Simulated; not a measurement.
# RhI3 (ReO3 type): one cell under locks on the spin (series 2)

What does it cost to force the spins of RhI3 (ReO3 type) into other sizes and orders? Cell and atoms stay fixed. This structure was made by substitution into a known type, so it needn't be the compound's stable form.

Computed with an electronic-structure code (DFT PBEsol+U (U = 2 eV, J = 0.9 eV on Rh d), plane waves, PAW, unless a step's input says otherwise).

6 further runs of the same task are left out: 6 that didn't finish.

## 1. Starting point

It takes space group Pm-3m (No. 221, cubic). Conventional cell: a = 5.768 Å, b = 5.768 Å, c = 5.768 Å, α = 90.00°, β = 90.00°, γ = 90.00°. Rh (site symmetry m-3m) has 6 I at 2.88 Å as nearest neighbours. Around I (site symmetry 4/mmm) lie 2 Rh at 2.88 Å.

Structure file:

```cif
data_structure
_symmetry_space_group_name_H-M 'Pm-3m'
_symmetry_Int_Tables_number 221
_cell_length_a 5.7679
_cell_length_b 5.7679
_cell_length_c 5.7679
_cell_angle_alpha 90.000
_cell_angle_beta 90.000
_cell_angle_gamma 90.000
_cell_volume 191.90
loop_
_atom_site_label
_atom_site_type_symbol
_atom_site_symmetry_multiplicity
_atom_site_Wyckoff_symbol
_atom_site_fract_x
_atom_site_fract_y
_atom_site_fract_z
_atom_site_occupancy
Rh1 Rh 1 a 0.00000 0.00000 0.00000 1
I1 I 3 d 0.50000 0.00000 0.00000 1
```

The runs: ferrimagnetic site moments held; total moment locked at zero, no site moments, 0.00 μB per cell; site moments held (series factor 1.05; the input gives the size); antiferromagnetic start, free; total moment held at first, then free, 4.00 μB per cell; total moment locked, 2.00 μB per cell.

An earlier series on this cell reached its lowest free state from «ferromagnetic start, free, symmetry kept, no search», perhaps among other starts.

## 2. Ferrimagnetic site moments held

File input.yaml:

```yaml
crystal:
  lattice:
    - [5.76794813, 0.0, 5.76794813]
    - [0.0, 5.76794813, 5.76794813]
    - [0.0, 0.0, 11.53589626]
  atoms:
    - { symbol: Rh, position: [0.0, 0.0, 0.0], spin: 0.75 }
    - { symbol: I, position: [0.5, 0.0, 0.75] }
    - { symbol: I, position: [0.0, 0.0, 0.25] }
    - { symbol: I, position: [0.0, 0.5, 0.75] }
    - { symbol: Rh, position: [0.0, 0.0, 0.5], spin: -0.37 }
    - { symbol: I, position: [0.5, 0.0, 0.25] }
    - { symbol: I, position: [0.0, 0.0, 0.75] }
    - { symbol: I, position: [0.0, 0.5, 0.25] }
basis:
  ecutwfc: 420
  ecutrho_ratio: 4
kpoints:
  mp_grid: { grid: [4, 4, 4] }
hamiltonian:
  xc: pbesol
  hubbard:
    sites:
      - { site: 0, l: d, u: 2.0, j: 0.9 }
      - { site: 4, l: d, u: 2.0, j: 0.9 }
scf:
  occupations: { method: gaussian, width: 0.05 }
  lower_state_search: "off"
  max_iter: 150
output:
  forces: true
  stress: true
  eigenvalues: true
  populations: true
  hubbard: { sites: [{ site: 0, l: d }, { site: 4, l: d }] }
magnetization:
  spin_polarized: true
  spin_locking: { lock_spins: true }
```

The lock stays on to the end, so the result is a constrained state.

Command:

```bash
$ dft run input.yaml --threads 4 --pin off --max-ram 6144MiB --backend cpu --events-out ev --progress --plain --runs-dir out
```

The log of the run, cut to the lines that bear on the results:

```text
Warning: output.stress: scf.convergence.dr2_threshold = 1e-7 eV (the SCF's general default) is looser than the 8e-10 eV advised for a printed stress (1e-10 eV for each atom of the cell: 8). What an SCF threshold leaves in a stress goes as its square root, and in the free energy as the [...]
Warning: output.stress: the lock of the moments that magnetization.spin_locking holds to the close lets an SCF meet its threshold on dr2 anywhere within the lock's freeze window, and the stress can move with the moments there: no threshold on dr2 bounds that. The window is the square root [...]
Warning: RAYON_NUM_THREADS=4 ignored (pool sized by the plan → 4); use --threads N
Rh: projections on atomic orbitals take those of the free atom [Ar 3d10] 4s2 4p6 4d8 5s1, of charge +0.00 (hamiltonian.pseudopotentials.projection_atoms); the dataset's partial waves leave at most 8.9e-6 of an orbital's norm unspanned inside its sphere
[...]
  site symbol       q [e]    m [muB]
     0     Rh     16.7909     0.7426
     1      I     17.0161     0.1137
     2      I     17.0161     0.1137
     3      I     17.0161     0.1137
     4     Rh     16.8127    -0.3618
     5      I     17.0161     0.1137
     6      I     17.0161     0.1137
     7      I     17.0161     0.1137
  spilling = 0.002205 (of n_electrons = 136.000000)
--- Occupation matrices: 2 shells (run DFT+U table (all-electron-ortho-atomic); ε = 1.20e-3) ---
  Rh0 d_4D: site group Oh (m-3m)
  Rh0 d_4D up     Tr n = 4.5001  λ = 0.761 0.761 0.993 0.993 0.993  [2× z2 0.50 (Eg 1.00) Eg(1.00) | 3× xz 0.33 (T2g 1.00) T2g(1.00)]
  Rh0 d_4D dn     Tr n = 3.7539  λ = 0.547 0.547 0.886 0.886 0.886  [2× z2 0.50 (Eg 1.00) Eg(1.00) | 3× xz 0.33 (T2g 1.00) T2g(1.00)]
  Rh4 d_4D: site group Oh (m-3m)
  Rh4 d_4D up     Tr n = 3.9511  λ = 0.571 0.571 0.937 0.937 0.937  [2× z2 0.50 (Eg 1.00) Eg(1.00) | 3× xz 0.33 (T2g 1.00) T2g(1.00)]
  Rh4 d_4D dn     Tr n = 4.3255  λ = 0.692 0.692 0.981 0.981 0.981  [2× z2 0.50 (Eg 1.00) Eg(1.00) | 3× xz 0.33 (T2g 1.00) T2g(1.00)]
  Tr n, λ and their labels are of the run-group-symmetrised matrices; stabiliser: 48 of 96 elements of G0×{1,Θ} (closed), max defect 3.0e-15 at τ = 2.5e-4
```

Run time: 70 s. Hardware: 4 threads of Arm Neoverse N1, shared host; peak memory 1.4 GiB.

Result: no gap, pressure -5.1 GPa, moments in spheres Rh 0.75, -0.37; I 0.07 μB, largest force component 0.07 eV/Å, 48 symmetry operations imposed.

The shells' filling, with natural orbitals sorted by occupation:

```
         shell  channel  electrons  over 0.8  0.2 to 0.8  under 0.2
Rh 4d (atom 1)       up       4.50         3           2          0
Rh 4d (atom 1)     down       3.75         3           2          0
Rh 4d (atom 5)       up       3.95         3           2          0
Rh 4d (atom 5)     down       4.33         3           2          0
```

Spin moments on the atoms, as numbers (put along z; the direction is arbitrary without spin–orbit coupling):

```
atom  x (μB)  y (μB)  z (μB)
 Rh1    0.00    0.00    0.75
  I2    0.00    0.00    0.07
  I3    0.00    0.00    0.07
  I4    0.00    0.00    0.07
 Rh5    0.00    0.00   -0.37
  I6    0.00    0.00    0.07
  I7    0.00    0.00    0.07
  I8    0.00    0.00    0.07
```

## 3. Total moment locked at zero, no site moments, 0.00 μB per cell

Edit input.yaml of step 2 so:

```diff
@@ -6,3 +6,3 @@
   atoms:
-    - { symbol: Rh, position: [0.0, 0.0, 0.0], spin: 0.75 }
+    - { symbol: Rh, position: [0.0, 0.0, 0.0] }
     - { symbol: I, position: [0.5, 0.0, 0.75] }
@@ -10,3 +10,3 @@
     - { symbol: I, position: [0.0, 0.5, 0.75] }
-    - { symbol: Rh, position: [0.0, 0.0, 0.5], spin: -0.37 }
+    - { symbol: Rh, position: [0.0, 0.0, 0.5] }
     - { symbol: I, position: [0.5, 0.0, 0.25] }
@@ -37,2 +37,3 @@
   spin_polarized: true
-  spin_locking: { lock_spins: true }
+  initial_magnetization: 0.0
+  spin_locking: { lock_magnetization: hard }
```

The lock stays on to the end, so the result is a constrained state.

Command:

```bash
$ dft run input.yaml --threads 4 --pin off --max-ram 6144MiB --backend cpu --events-out ev --progress --plain --runs-dir out
```

The log of the run, cut to the lines that bear on the results:

```text
Warning: output.stress: scf.convergence.dr2_threshold = 1e-7 eV (the SCF's general default) is looser than the 8e-10 eV advised for a printed stress (1e-10 eV for each atom of the cell: 8). What an SCF threshold leaves in a stress goes as its square root, and in the free energy as the [...]
Warning: RAYON_NUM_THREADS=4 ignored (pool sized by the plan → 4); use --threads N
[...]
  Rh0 d_4D up     Tr n = 4.1436  λ = 0.618 0.618 0.969 0.969 0.969  [2× z2 0.50 (Eg 1.00) Eg(1.00) | 3× xz 0.33 (T2g 1.00) T2g(1.00)]
  Rh0 d_4D dn     Tr n = 4.1436  λ = 0.618 0.618 0.969 0.969 0.969  [2× z2 0.50 (Eg 1.00) Eg(1.00) | 3× xz 0.33 (T2g 1.00) T2g(1.00)]
  Rh4 d_4D: site group Oh (m-3m)
  Rh4 d_4D up     Tr n = 4.1436  λ = 0.618 0.618 0.969 0.969 0.969  [2× z2 0.50 (Eg 1.00) Eg(1.00) | 3× xz 0.33 (T2g 1.00) T2g(1.00)]
  Rh4 d_4D dn     Tr n = 4.1436  λ = 0.618 0.618 0.969 0.969 0.969  [2× z2 0.50 (Eg 1.00) Eg(1.00) | 3× xz 0.33 (T2g 1.00) T2g(1.00)]
  Tr n, λ and their labels are of the run-group-symmetrised matrices; stabiliser: 192 of 192 elements of G0×{1,Θ} (closed), max defect 3.3e-15 at τ = 5.7e-4
```

Run time: 12 s. Hardware: 4 threads of Arm Neoverse N1, shared host; peak memory 1.3 GiB.

End state: no gap, pressure -5.2 GPa, no moment over 0.05 μB in any sphere, largest force component 0.00 eV/Å, 96 symmetry operations imposed.

The shells' filling, with natural orbitals sorted by occupation:

```
         shell  channel  electrons  over 0.8  0.2 to 0.8  under 0.2
Rh 4d (atom 1)       up       4.14         3           2          0
Rh 4d (atom 1)     down       4.14         3           2          0
```

## 4. Site moments held (series factor 1.05; the input gives the size)

File input.yaml:

```yaml
crystal:
  lattice:
    - [5.76794813, 0.0, 5.76794813]
    - [0.0, 5.76794813, 5.76794813]
    - [0.0, 0.0, 11.53589626]
  atoms:
    - { symbol: Rh, position: [0.0, 0.0, 0.0], spin: 0.78 }
    - { symbol: I, position: [0.5, 0.0, 0.75] }
    - { symbol: I, position: [0.0, 0.0, 0.25] }
    - { symbol: I, position: [0.0, 0.5, 0.75] }
    - { symbol: Rh, position: [0.0, 0.0, 0.5], spin: 0.78 }
    - { symbol: I, position: [0.5, 0.0, 0.25] }
    - { symbol: I, position: [0.0, 0.0, 0.75] }
    - { symbol: I, position: [0.0, 0.5, 0.25] }
basis:
  ecutwfc: 420
  ecutrho_ratio: 4
kpoints:
  mp_grid: { grid: [4, 4, 4] }
hamiltonian:
  xc: pbesol
  hubbard:
    sites:
      - { site: 0, l: d, u: 2.0, j: 0.9, starting_ns: [{ spin: up, occupation_matrix: s0up }, { spin: down, occupation_matrix: s0down }] }
      - { site: 4, l: d, u: 2.0, j: 0.9, starting_ns: [{ spin: up, occupation_matrix: s4up }, { spin: down, occupation_matrix: s4down }] }
    occupation_matrices:
      s0up:
        matrix:
          - [0.97, 0.0, 0.0, 0.0, 0.0]
          - [0.0, 0.97, 0.0, 0.0, 0.0]
          - [0.0, 0.0, 0.97, 0.0, 0.0]
          - [0.0, 0.0, 0.0, 0.97, 0.0]
          - [0.0, 0.0, 0.0, 0.0, 0.97]
      s0down:
        matrix:
          - [0.02, 0.0, 0.0, 0.0, 0.0]
          - [0.0, 0.02, 0.0, 0.0, 0.0]
          - [0.0, 0.0, 0.02, 0.0, 0.0]
          - [0.0, 0.0, 0.0, 0.02, 0.0]
          - [0.0, 0.0, 0.0, 0.0, 0.97]
      s4up:
        matrix:
          - [0.97, 0.0, 0.0, 0.0, 0.0]
          - [0.0, 0.97, 0.0, 0.0, 0.0]
          - [0.0, 0.0, 0.97, 0.0, 0.0]
          - [0.0, 0.0, 0.0, 0.97, 0.0]
          - [0.0, 0.0, 0.0, 0.0, 0.97]
      s4down:
        matrix:
          - [0.02, 0.0, 0.0, 0.0, 0.0]
          - [0.0, 0.02, 0.0, 0.0, 0.0]
          - [0.0, 0.0, 0.02, 0.0, 0.0]
          - [0.0, 0.0, 0.0, 0.02, 0.0]
          - [0.0, 0.0, 0.0, 0.0, 0.97]
    ns_hold: { iters: 8 }
scf:
  occupations: { method: gaussian, width: 0.05 }
  lower_state_search: "off"
  max_iter: 150
output:
  forces: true
  stress: true
  eigenvalues: true
  populations: true
  hubbard: { sites: [{ site: 0, l: d }, { site: 4, l: d }] }
magnetization:
  spin_polarized: true
  spin_locking: { lock_spins: true }
```

The typed matrices put 0.97 on the chosen orbitals and 0.02 on the others, and are held for 8 cycles. The lock stays on to the end, so the result is a constrained state.

Command:

```bash
$ dft run input.yaml --threads 4 --pin off --max-ram 6144MiB --backend cpu --events-out ev --progress --plain --runs-dir out
```

The log of the run, cut to the lines that bear on the results:

```text
Warning: crystal.symmetry: narrowed to the stabiliser of the occupation matrices — unitary ops 96 → 32; lowered by the specified shells (site 0, l: d), (site 4, l: d); largest admitted image defect 8.9e-16, smallest excluded 9.5e-1 — at a splitting's scale: the group the occupation [...]
Warning: output.stress: scf.convergence.dr2_threshold = 1e-7 eV (the SCF's general default) is looser than the 8e-10 eV advised for a printed stress (1e-10 eV for each atom of the cell: 8). What an SCF threshold leaves in a stress goes as its square root, and in the free energy as the [...]
Warning: output.stress: the lock of the moments that magnetization.spin_locking holds to the close lets an SCF meet its threshold on dr2 anywhere within the lock's freeze window, and the stress can move with the moments there: no threshold on dr2 bounds that. The window is the square root [...]
Warning: RAYON_NUM_THREADS=4 ignored (pool sized by the plan → 4); use --threads N
[...]
WARN: hamiltonian.hubbard: on 2 of 4 specified blocks the occupation matrix of this SCF's result fails the test of the specified filling. At site 0 ↓ (sites count from 0 in the list of atoms of the cell that this SCF solves) the least filled combination of the orbitals specified full has [...]
  Rh0 d_4D dn     Tr n = 3.7444  λ = 0.568 0.568 0.869 0.869 0.869  [2× z2 0.50 (Eg 1.00) Eg(1.00) | 3× xz 0.33 (T2g 1.00) T2g(1.00)]
  specified occupation → Rh0 d_4D up: matrix, ‖Δ‖_F = 0.2997, Tr Δ = +0.3466, displaced = 0.2463, d_λ = 0.2997; orbital distance = 0.0000
  specified occupation → Rh0 d_4D dn: matrix, ‖Δ‖_F = 1.4331, Tr Δ = -2.6944, displaced = 1.4479, d_λ = 1.4331; orbital distance = 0.8165
  Rh4 d_4D: site group Oh (m-3m)
  Rh4 d_4D up     Tr n = 4.5034  λ = 0.760 0.760 0.994 0.994 0.994  [2× z2 0.50 (Eg 1.00) Eg(1.00) | 3× xz 0.33 (T2g 1.00) T2g(1.00)]
  Rh4 d_4D dn     Tr n = 3.7444  λ = 0.568 0.568 0.869 0.869 0.869  [2× z2 0.50 (Eg 1.00) Eg(1.00) | 3× xz 0.33 (T2g 1.00) T2g(1.00)]
  specified occupation → Rh4 d_4D up: matrix, ‖Δ‖_F = 0.2997, Tr Δ = +0.3466, displaced = 0.2463, d_λ = 0.2997; orbital distance = 0.0000
  specified occupation → Rh4 d_4D dn: matrix, ‖Δ‖_F = 1.4331, Tr Δ = -2.6944, displaced = 1.4479, d_λ = 1.4331; orbital distance = 0.8165
  Tr n, λ and their labels are of the run-group-symmetrised matrices; stabiliser: 96 of 192 elements of G0×{1,Θ} (closed), max defect 2.9e-5 at τ = 4.7e-4
```

Wall time 81 s (4 threads of Arm Neoverse N1, shared host); peak memory 1.5 GiB.

It ends with no gap, pressure -4.9 GPa, moments in spheres Rh 0.77; I 0.20 μB, largest force component 0.00 eV/Å, 32 symmetry operations imposed. The program reports that the typed filling wasn't kept.

The shells' filling, with natural orbitals sorted by occupation:

```
         shell  channel  electrons  over 0.8  0.2 to 0.8  under 0.2
Rh 4d (atom 1)       up       4.50         3           2          0
Rh 4d (atom 1)     down       3.74         3           2          0
```

[end of part 1 of 3]
